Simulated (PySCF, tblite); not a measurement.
# C₂H₁₁FGeSi₂: geometry, infrared bands and NMR shifts

What infrared bands and NMR shifts should C₂H₁₁FGeSi₂ (`C[Si@]([SiH3])([GeH3])CF`) show?

Programs: tblite 0.8.0 and PySCF 2.14.0, with density-fitted response routines of our own. Each step states its level of theory. These are calculated values for one molecule in the gas phase, unless marked as measured. Atoms are numbered from 0 throughout.

## 1. The molecule as given

17 atoms, charge 0, multiplicity 1; geometry from: force field or distance geometry start.

Bonds of the start (Å): C0–Si1 1.88, Si1–Si2 2.22, Si1–Ge3 2.32, Si1–C4 1.87, C4–F5 1.37, C0–H6 1.11, C0–H7 1.10, C0–H8 1.11, Si2–H9 1.46, Si2–H10 1.48, Si2–H11 1.47, Ge3–H12 1.54, Ge3–H13 1.55, Ge3–H14 1.56, C4–H15 1.11, C4–H16 1.11.

## 2. Optimising the geometry with GFN2-xTB

What the job is given:

```
{"job": {"kind": "relax", "xc": "GFN2-xTB", "basis": "xTB"}, "charge": 0, "multiplicity": 1}
C      1.278300    -1.349300     0.594400
Si    -0.033100    -0.111900     0.051800
Si    -0.325900    -0.274400    -2.139600
Ge     0.676400     2.029500     0.574600
C     -1.637400    -0.476800     0.946200
F     -1.455400    -0.376700     2.301500
H      2.221900    -1.127800     0.063600
H      0.937500    -2.368100     0.349000
H      1.432500    -1.268400     1.691300
H      0.928500     0.015000    -2.825500
H     -1.357800     0.701300    -2.561200
H     -0.786800    -1.633900    -2.474900
H     -0.407100     3.040200     0.142200
H      2.013500     2.312400    -0.156100
H      0.887600     2.138900     2.116400
H     -1.977200    -1.499400     0.697100
H     -2.402500     0.261500     0.619300
```

Started as:

```sh
OMP_NUM_THREADS=1 python probes_run.py task.json out
```

The driver reads the jobs from task.json and runs them one after another.

Standard output:

```text
step      E/eV     max force
  0    -543.10103    1.634
  1    -543.20697    0.741
  2    -543.29058    0.527
  3    -543.32982    0.504
  4    -543.37776    0.604
  5    -543.40874    0.565
  6    -543.44402    0.466
  7    -543.47202    0.562
  8    -543.49848    0.484
  9    -543.51334    0.334
 10    -543.51994    0.210
 11    -543.52376    0.188
 12    -543.52837    0.222
 13    -543.53233    0.180
 14    -543.53471    0.109
 15    -543.53592    0.078
 16    -543.53681    0.105
 17    -543.53772    0.098
 18    -543.53877    0.085
 19    -543.54010    0.090
 20    -543.54188    0.099
 21    -543.54393    0.098
 22    -543.54567    0.092
 23    -543.54685    0.088
 24    -543.54779    0.070
 25    -543.54886    0.078
 26    -543.55042    0.121
 27    -543.55246    0.142
 28    -543.55456    0.124
 29    -543.55605    0.080
 30    -543.55708    0.066
 31    -543.55804    0.087
 32    -543.55907    0.111
 33    -543.56021    0.110
 34    -543.56147    0.101
 35    -543.56279    0.110
 36    -543.56415    0.125
 37    -543.56547    0.117
 38    -543.56649    0.081
 39    -543.56709    0.053
 40    -543.56744    0.053
 41    -543.56773    0.063
 42    -543.56806    0.068
 43    -543.56858    0.072
 44    -543.56931    0.079
 45    -543.57017    0.082
 46    -543.57110    0.078
 47    -543.57214    0.079
 48    -543.57335    0.082
 49    -543.57467    0.118
 50    -543.57571    0.101
 51    -543.57717    0.081
 52    -543.57906    0.098
 53    -543.58064    0.103
 54    -543.58374    0.164
 55    -543.58613    0.154
 56    -543.58810    0.130
 57    -543.58935    0.118
 58    -543.59072    0.138
 59    -543.59233    0.117
 60    -543.59461    0.079
 61    -543.59529    0.068
 62    -543.59597    0.048
 63    -543.59658    0.060
 64    -543.59731    0.115
 65    -543.59592    0.224
 66    -543.59856    0.088
 67    -543.59912    0.064
 68    -543.60016    0.055
 69    -543.60049    0.056
 70    -543.60088    0.065
 71    -543.60180    0.097
 72    -543.60272    0.087
 73    -543.60335    0.086
 74    -543.60421    0.094
 75    -543.60508    0.071
 76    -543.60585    0.056
 77    -543.60632    0.045
 78    -543.60664    0.052
 79    -543.60701    0.048
 80    -543.60752    0.065
 81    -543.60830    0.086
 82    -543.60907    0.071
 83    -543.60945    0.043
 84    -543.60951    0.066
 85    -543.60982    0.036
 86    -543.61003    0.036
 87    -543.61049    0.031
 88    -543.61071    0.031
 89    -543.61099    0.050
 90    -543.61119    0.062
 91    -543.61161    0.055
 92    -543.61189    0.034
 93    -543.61202    0.020
 94    -543.61212    0.019
 95    -543.61224    0.032
 96    -543.61241    0.052
 97    -543.61270    0.065
 98    -543.61307    0.055
 99    -543.61337    0.033
100    -543.61322    0.103
101    -543.61359    0.028
102    -543.61365    0.018
103    -543.61376    0.021
104    -543.61389    0.024
105    -543.61398    0.026
106    -543.61407    0.034
107    -543.61418    0.035
108    -543.61433    0.033
109    -543.61447    0.029
110    -543.61456    0.018
111    -543.61460    0.019
112    -543.61464    0.019
113    -543.61473    0.018
114    -543.61489    0.022
115    -543.61509    0.026
116    -543.61522    0.023
117    -543.61527    0.016
118    -543.61530    0.014
119    -543.61533    0.013
120    -543.61537    0.013
121    -543.61540    0.013
122    -543.61544    0.019
123    -543.61547    0.025
124    -543.61552    0.025
125    -543.61558    0.019
126    -543.61562    0.013
127    -543.61565    0.012
128    -543.61567    0.012
129    -543.61570    0.011
130    -543.61574    0.014
131    -543.61578    0.015
132    -543.61582    0.017
133    -543.61587    0.022
134    -543.61593    0.025
135    -543.61602    0.028
136    -543.61613    0.023
137    -543.61626    0.025
138    -543.61640    0.022
139    -543.61653    0.026
140    -543.61663    0.029
141    -543.61673    0.031
142    -543.61684    0.046
143    -543.61694    0.045
144    -543.61708    0.039
145    -543.61724    0.029
146    -543.61729    0.014
147    -543.61734    0.014
148    -543.61739    0.012
149    -543.61743    0.013
150    -543.61746    0.015
151    -543.61748    0.016
152    -543.61752    0.018
153    -543.61758    0.021
154    -543.61765    0.026
155    -543.61771    0.034
156    -543.61779    0.014
157    -543.61784    0.011
158    -543.61786    0.012
159    -543.61791    0.016
160    -543.61798    0.022
161    -543.61809    0.025
162    -543.61821    0.020
163    -543.61829    0.016
164    -543.61835    0.018
165    -543.61843    0.020
166    -543.61854    0.021
167    -543.61868    0.024
168    -543.61827    0.108
169    -543.61889    0.031
170    -543.61899    0.024
171    -543.61924    0.032
172    -543.61941    0.032
173    -543.61966    0.037
174    -543.61981    0.035
175    -543.61996    0.032
176    -543.62003    0.026
177    -543.62010    0.018
178    -543.62014    0.011
179    -543.62016    0.010
180    -543.62017    0.008
```

The steps of the relaxation: (not every step is listed)

```
step  energy from step 0 (eV)  largest force (eV/Å)
   0                   0.0000                1.6338
   1                  -0.1059                0.7414
   2                  -0.1895                0.5272
   3                  -0.2288                0.5042
   4                  -0.2767                0.6042
   5                  -0.3077                0.5653
   6                  -0.3430                0.4665
   7                  -0.3710                0.5621
   8                  -0.3974                0.4839
  24                  -0.4468                0.0704
  40                  -0.4664                0.0531
  56                  -0.4871                0.1296
  72                  -0.5017                0.0869
  88                  -0.5097                0.0315
 104                  -0.5129                0.0240
 120                  -0.5143                0.0126
 136                  -0.5151                0.0230
 152                  -0.5165                0.0176
 168                  -0.5172                0.1080
 175                  -0.5189                0.0321
 176                  -0.5190                0.0258
 177                  -0.5191                0.0181
 178                  -0.5191                0.0108
 179                  -0.5191                0.0099
 180                  -0.5191                0.0078
```

Distances of close pairs at the start and the end, largest changes first:

```csv
bond,before (Å),after (Å),change (Å)
Si1–Si2,2.217,2.336,+0.119
Si1–C4,1.873,1.940,+0.068
Ge3–H14,1.560,1.499,-0.061
Si1–Ge3,2.316,2.365,+0.049
Ge3–H12,1.544,1.496,-0.047
Ge3–H13,1.550,1.506,-0.044
C0–Si1,1.883,1.911,+0.028
C0–H8,1.111,1.088,-0.023
```

The next job starts from the end point, and lists it.

## 3. Harmonic vibrations with GFN2-xTB

What the job is given:

```
{"job": {"kind": "ir", "xc": "GFN2-xTB", "basis": "xTB"}, "charge": 0, "multiplicity": 1}
C      1.298117    -1.497114     0.498023
Si     0.065102    -0.142902    -0.047822
Si    -0.403684    -0.250659    -2.333496
Ge     0.664313     1.975699     0.815497
C     -1.546204    -0.437559     0.992224
F     -1.969357     0.811251     1.429671
H      2.232738    -1.394136    -0.045674
H      0.913346    -2.494136     0.301452
H      1.527368    -1.431706     1.559101
H      0.811711    -0.027262    -3.121386
H     -1.389474     0.744595    -2.761243
H     -0.926542    -1.565419    -2.721441
H     -0.226532     3.089868     0.364491
H      2.040291     2.449812     0.428957
H      0.666169     2.083556     2.310366
H     -1.386184    -1.036520     1.891293
H     -2.378176    -0.865337     0.430075
```

Standard output:

```text
mode    cm-1     km/mol
  1      12.4      0.01
  2      29.4      3.37
  3      73.3      1.68
  4     100.4      1.09
  5     109.3      0.41
  6     112.4      0.88
  7     123.6      0.81
  8     133.9     12.35
  9     166.7      7.68
 10     294.9     22.76
 11     311.2     21.47
 12     363.9     14.71
 13     382.5      9.66
 14     425.0     20.43
 15     436.8     27.56
 16     470.7     16.97
 17     649.9     21.89
 18     702.9     69.16
 19     741.7    149.33
 20     757.2    847.77
 21     790.7    209.53
 22     803.2    213.79
 23     807.1    161.50
 24     809.7     60.95
 25     816.4    118.74
 26     883.5    128.76
 27     890.4    141.33
 28     994.7     53.65
 29    1189.5     11.48
 30    1254.1      2.93
 31    1362.4      8.62
 32    1446.3      2.16
 33    1477.4      1.68
 34    1484.1      0.30
 35    1923.4    246.20
 36    2009.6    453.37
 37    2042.6    464.87
 38    2219.7    297.47
 39    2234.7    285.69
 40    2242.3    276.75
 41    2953.9     27.46
 42    2962.6     25.68
 43    3017.8     15.77
 44    3029.1     24.16
 45    3038.6     18.22
```

The strongest bands and the atoms that carry them (share of the mass-weighted mode):

```
cm⁻¹  km/mol                         atoms
 757   847.8   H10 21 %, H9 19 %, H11 17 %
 803   213.8   H9 45 %, H11 23 %, H10 10 %
1923   246.2  H13 60 %, H14 24 %, H12 15 %
2010   453.4            H14 52 %, H13 37 %
2043   464.9            H12 74 %, H14 23 %
2220   297.5                      H11 97 %
2235   285.7                       H9 97 %
2242   276.8                      H10 97 %
```

## 4. Nuclear shieldings: PBE0/pcSseg-1

Settings changed since step 3:

```diff
@@ -1,2 +1,2 @@
-{"job": {"kind": "ir", "xc": "GFN2-xTB", "basis": "xTB"}, "charge": 0, "multiplicity": 1}
+{"job": {"kind": "nmr", "xc": "PBE0", "basis": "pcSseg-1"}, "charge": 0, "multiplicity": 1}
 C      1.298117    -1.497114     0.498023
```

With the program's defaults for keys left out, this is: GIAO PBE0/pcSseg-1 NMR shielding, non-relativistic, gas phase.

Standard output:

```text
coarse grid: 63096 points
cycle   1  E = -2837.6079623832  dE = -5.328e-01  |g| = 9.527e-01  |ddm| = 3.656e+00
cycle   2  E = -2837.5695906471  dE =  3.837e-02  |g| = 1.020e+00  |ddm| = 1.068e+00
cycle   3  E = -2837.6861901046  dE = -1.166e-01  |g| = 1.311e-01  |ddm| = 6.972e-01
cycle   4  E = -2837.6885134859  dE = -2.323e-03  |g| = 5.049e-02  |ddm| = 9.670e-02
cycle   5  E = -2837.6888391740  dE = -3.257e-04  |g| = 6.724e-03  |ddm| = 3.331e-02
cycle   6  E = -2837.6888496044  dE = -1.043e-05  |g| = 1.485e-03  |ddm| = 1.042e-02
cycle   7  E = -2837.6888502777  dE = -6.733e-07  |g| = 4.738e-04  |ddm| = 2.783e-03
final grid: 130008 points
cycle   8  E = -2837.6887906578  dE = -3.466e-08  |g| = 5.785e-04  |ddm| = 2.095e-03
cycle   9  E = -2837.6887906032  dE =  5.457e-08  |g| = 7.429e-04  |ddm| = 1.341e-03
cycle  10  E = -2837.6887907437  dE = -1.405e-07  |g| = 2.399e-05  |ddm| = 7.274e-04
cycle  11  E = -2837.6887907438  dE = -1.064e-10  |g| = 9.165e-06  |ddm| = 3.061e-05
converged SCF energy = -2837.6887907438

GIAO shielding tensors (ppm)
atom      isotropic    diamagn.    paramagn.     s11        s22        s33       span
  0 C      190.201     253.143     -62.942    185.111    190.898    194.595      9.484
  1 Si     375.639     880.711    -505.072    336.380    382.632    407.904     71.524
  2 Si     461.658     880.245    -418.588    449.191    456.269    479.513     30.322
  3 Ge    1692.849    2756.880   -1064.031   1657.390   1688.721   1732.435     75.045
  4 C      105.634     249.368    -143.734     57.514     84.018    175.371    117.857
  5 F      442.378     474.932     -32.554    379.847    441.825    505.461    125.614
  6 H       31.447      30.632       0.815     26.771     28.695     38.875     12.104
  7 H       31.388      30.665       0.723     26.469     28.556     39.141     12.671
  8 H       31.103      30.928       0.175     25.798     29.362     38.147     12.349
  9 H       28.218      28.963      -0.745     24.625     26.223     33.805      9.180
 10 H       28.072      29.078      -1.007     24.377     26.206     33.633      9.256
 11 H       28.183      29.047      -0.864     24.681     25.820     34.047      9.366
 12 H       28.558      29.892      -1.334     21.892     23.190     40.591     18.698
 13 H       28.728      29.825      -1.096     22.225     23.071     40.889     18.664
 14 H       28.419      29.897      -1.478     21.723     23.116     40.419     18.696
 15 H       26.902      30.553      -3.650     21.973     27.468     31.266      9.293
 16 H       26.651      30.360      -3.709     22.379     27.151     30.425      8.046
```

Wall time 62 s (1 thread of Arm Neoverse N1, shared host); peak memory 0.92 GiB.

Shifts follow as δ = σ(reference) − σ, with reference shieldings (ppm) from runs at the same level and on the same kind of geometry: 1H TMS 31.72, 13C TMS 186.9, 29Si TMS 349.2, 19F CFCl3 170.9, 73Ge GeMe4 1331. The references are single molecules in the gas phase, so shifts against H2O, NH3, PH3, H3PO4 or CFCl3 are not on the usual liquid scales and can be off by tens of ppm. Atoms listed in one row are averaged.

| atoms | environment | σ (ppm) | δ (ppm) |
| --- | --- | --- | --- |
| C4 | sp3 CH2 bonded to F and Si | 105.6 | 81.3 |
| C0 | methyl carbon bonded to Si | 190.2 | -3.3 |
| H16 | hydrogen on an sp3 CH2 bonded to F and Si | 26.65 | 5.07 |
| H15 | hydrogen on an sp3 CH2 bonded to F and Si | 26.90 | 4.81 |
| H9, H10, H11 | hydrogen on a silicon bonded to Si | 28.16 | 3.56 |
| H12, H13, H14 | hydrogen on a germanium bonded to Si | 28.57 | 3.15 |
| H6, H7, H8 | hydrogen on a methyl carbon bonded to Si | 31.31 | 0.40 |
| Si1 | silicon bonded to 2 C, Ge, Si | 375.6 | -26.5 |
| Si2 | silicon bonded to Si, 3 H | 461.7 | -112.5 |
| Ge3 | germanium bonded to Si, 3 H | 1693 | -362 |
| F5 | fluorine on an sp3 carbon | 442.4 | -271.4 |

The run also stored atomic charges by several schemes (e):

```
atoms  Mulliken    IAO  Hirshfeld  ESP fit
   C0     -0.60  -0.69      -0.21    -0.66
  Si1      0.34   0.49       0.23     0.38
  Si2      0.26   0.28       0.21     0.19
  Ge3     -0.09   0.19       0.18     0.02
   C4     -0.11  -0.22      -0.07    -0.11
   F5     -0.34  -0.32      -0.11    -0.22
```

Mayer bond orders: C0–Si1 0.96, Si1–Si2 0.92, Si1–Ge3 0.91, Si1–C4 0.87, C4–F5 0.83.

## 5. Summary of results

```
                                                              quantity                             value
                             strongest single infrared mode (GFN2-xTB)              757 cm⁻¹, 848 km/mol
                                          zero-point energy (GFN2-xTB)                     70.2 kcal/mol
                                13C shifts against TMS (PBE0/pcSseg-1)                    81.3, -3.3 ppm
1H shifts against TMS (PBE0/pcSseg-1, means over atoms taken as alike)  5.07, 4.81, 3.56, 3.15, 0.40 ppm
                               29Si shifts against TMS (PBE0/pcSseg-1)                 -26.5, -112.5 ppm
                             73Ge shifts against GeMe4 (PBE0/pcSseg-1)                          -362 ppm
                              19F shifts against CFCl3 (PBE0/pcSseg-1)                        -271.4 ppm
```

**Reading.** Over 180 steps the energy fell by 0.519 eV; of the close pairs, Si1–Si2 changed most, 2.217 to 2.336 Å. All 45 modes are real, so the xTB geometry is a minimum. The strongest single mode, at 757 cm⁻¹, has its largest shares on H10, H9 and H11 (the list is cut at 3 atoms). GFN2-xTB is a fitted tight-binding method: band positions and strengths are rough. Its intensities can rank the bands wrongly. At PBE0/pcSseg-1: The widest tensor belongs to F5: span 126 ppm, with a paramagnetic part of -33 ppm. Spin-orbit coupling is left out, which matters for shieldings and couplings at and beside the heavy atoms.
